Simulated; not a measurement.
# Rb7Sb3: the cost of one run

Method: DFT PBE, scalar-relativistic, plane waves, PAW.

### 1 The structure to begin with

Symmetry: P4/mmm, No. 123, tetragonal system. Conventional cell: a = 6.267 Å, b = 6.267 Å, c = 28.863 Å, α = 90.00°, β = 90.00°, γ = 90.00°. Around Rb (site symmetry 4mm) lie 4 Rb at 3.84 Å. Around Sb (site symmetry 4mm) lie 4 Rb at 3.84 Å. Rb (site symmetry 2mm) has 4 Rb at 3.84 Å and 4 Sb at 3.84 Å as nearest neighbours. Around Rb (site symmetry 4/mmm) lie 8 Rb at 3.84 Å. Sb (site symmetry 4/mmm) has 8 Rb at 3.84 Å as nearest neighbours.

Coordinates:

```cif
data_structure
_symmetry_space_group_name_H-M 'P4/mmm'
_symmetry_Int_Tables_number 123
_cell_length_a 6.2672
_cell_length_b 6.2672
_cell_length_c 28.8632
_cell_angle_alpha 90.000
_cell_angle_beta 90.000
_cell_angle_gamma 90.000
_cell_volume 1133.69
loop_
_atom_site_label
_atom_site_type_symbol
_atom_site_symmetry_multiplicity
_atom_site_Wyckoff_symbol
_atom_site_fract_x
_atom_site_fract_y
_atom_site_fract_z
_atom_site_occupancy
Rb1 Rb 2 h 0.50000 0.50000 0.34646 1
Sb1 Sb 2 g 0.00000 0.00000 0.34646 1
Rb2 Rb 4 i 0.50000 0.00000 0.42323 1
Rb3 Rb 1 b 0.00000 0.00000 0.50000 1
Sb2 Sb 1 d 0.50000 0.50000 0.50000 1
```

Slab cut from the bulk at the bulk's listed lattice constants, lower half held.

### 2 Relaxing the atoms

Contents of input.yaml:

```yaml
crystal:
  lattice:
    - [6.26720943, 0.0, 0.0]
    - [0.0, 6.26720943, 0.0]
    - [0.0, 0.0, 28.8631728385]
  atoms:
    - { symbol: Rb, position: [0.5, 0.5, 0.3464622568] }
    - { symbol: Sb, position: [0.0, 0.0, 0.3464622568] }
    - { symbol: Rb, position: [0.5, 0.0, 0.4232311284] }
    - { symbol: Rb, position: [0.0, 0.5, 0.4232311284] }
    - { symbol: Rb, position: [0.0, 0.0, 0.5] }
    - { symbol: Sb, position: [0.5, 0.5, 0.5] }
    - { symbol: Rb, position: [0.0, 0.5, 0.5767688716] }
    - { symbol: Rb, position: [0.5, 0.0, 0.5767688716] }
    - { symbol: Rb, position: [0.5, 0.5, 0.6535377432] }
    - { symbol: Sb, position: [0.0, 0.0, 0.6535377432] }
basis:
  ecutwfc: 420.0
  fft_grid_basis: typed
kpoints:
  mp_grid: { grid: [4, 4, 1] }
hamiltonian:
  xc: pbe
  pseudopotentials: { kind: paw }
scf:
  occupations: { method: gaussian, width: 0.05 }
output:
  forces: true
  eigenvalues: true
efield:
  axis: 3
  dipole_correction: true
  ramp_width: 0.04
relax:
  adjacent_minimum: "off"
  f_tol: 0.04
  max_steps: 40
  constraints: [{ sites: [0, 1, 2, 3] }]
```

On the command line:

```sh
> dft run input.yaml --threads 1 --pin off --max-ram 2211MiB --backend cpu --events-out ev --progress --plain --runs-dir out
```

What time and memory should one allow on 1 thread of Arm Neoverse N1, shared host?

About 11 min, with a peak of 1.1 GiB.
